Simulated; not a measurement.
# Ca2MnAs2: the cost of one run

Program: an electronic-structure code. Level of theory: DFT PBE, scalar-relativistic, plane waves, PAW. These are calculated values, not measurements.

1 further run of the same task is left out (it didn't finish).

### 1 The structure to begin with

The structure is trigonal, space group P3m1 (No. 156). The conventional cell has a = 4.231 Å, b = 4.231 Å, c = 6.730 Å, α = 90.00°, β = 90.00°, γ = 120.00°. Mg (site symmetry 3m) is surrounded by 6 As at 2.90 to 2.91 Å. Around Mg (site symmetry 3m) lie 4 As at 2.60 to 2.70 Å. Mn (site symmetry 3m) has 4 As at 2.60 to 2.70 Å as nearest neighbours. Around As (site symmetry 3m) lie 3 Mn at 2.60 Å and 4 Mg at 2.70 to 2.90 Å. As (site symmetry 3m) has 6 Mg at 2.60 to 2.91 Å and 1 Mn at 2.70 Å as nearest neighbours.

Coordinates:

```cif
data_structure
_symmetry_space_group_name_H-M 'P3m1'
_symmetry_Int_Tables_number 156
_cell_length_a 4.2310
_cell_length_b 4.2310
_cell_length_c 6.7296
_cell_angle_alpha 90.000
_cell_angle_beta 90.000
_cell_angle_gamma 120.000
_cell_volume 104.33
loop_
_atom_site_label
_atom_site_type_symbol
_atom_site_symmetry_multiplicity
_atom_site_Wyckoff_symbol
_atom_site_fract_x
_atom_site_fract_y
_atom_site_fract_z
_atom_site_occupancy
Mg1 Mg 1 a 0.00000 0.00000 0.99895 1
Mg2 Mg 1 c 0.66667 0.33333 0.36546 1
Mn1 Mn 1 b 0.33333 0.66667 0.63545 1
As1 As 1 c 0.66667 0.33333 0.76599 1
As2 As 1 b 0.33333 0.66667 0.23415 1
```

The structure comes from the Materials Project (structure only).

### 2 One element swapped, cell strained: Mg → Ca, first probe

Against the listed cell: Ca takes all sites of Mg, and lengths are scaled by 1.064 as a first guess of the size; strain xx, yy, zz, yz, xz, xy = +0.2, +0.2, +0.2, +0.0, +0.0, +0.0 %.

File input.yaml:

```yaml
crystal:
  lattice:
    - [4.5104626212, 0.0, 0.0]
    - [-2.2552313106, 3.9061752128, 0.0]
    - [0.0, 0.0, 7.1740866498]
  atoms:
    - { symbol: Ca, position: [0.0, 0.0, 0.99895] }
    - { symbol: Ca, position: [0.6666666667, 0.3333333333, 0.365458] }
    - { symbol: Mn, position: [0.3333333333, 0.6666666667, 0.635447], spin: 4.0 }
    - { symbol: As, position: [0.6666666667, 0.3333333333, 0.765994] }
    - { symbol: As, position: [0.3333333333, 0.6666666667, 0.234151] }
basis:
  ecutwfc: 420
kpoints:
  mp_grid: { grid: [6, 6, 4] }
hamiltonian:
  xc: pbe
scf:
  occupations: { method: gaussian, width: 0.1 }
  lower_state_search: "off"
output:
  forces: true
  stress: true
  eigenvalues: true
  populations: true
magnetization:
  spin_polarized: true
```

The run is started by

```
$ dft run input.yaml --threads 1 --pin off --max-ram 2560MiB --backend cpu --events-out ev --progress --plain --runs-dir out
```

Q: Estimate wall time and peak memory on 1 thread of Intel Xeon Platinum 8488C (Sapphire Rapids), shared host.

About 30 s, with a peak of 0.58 GiB.
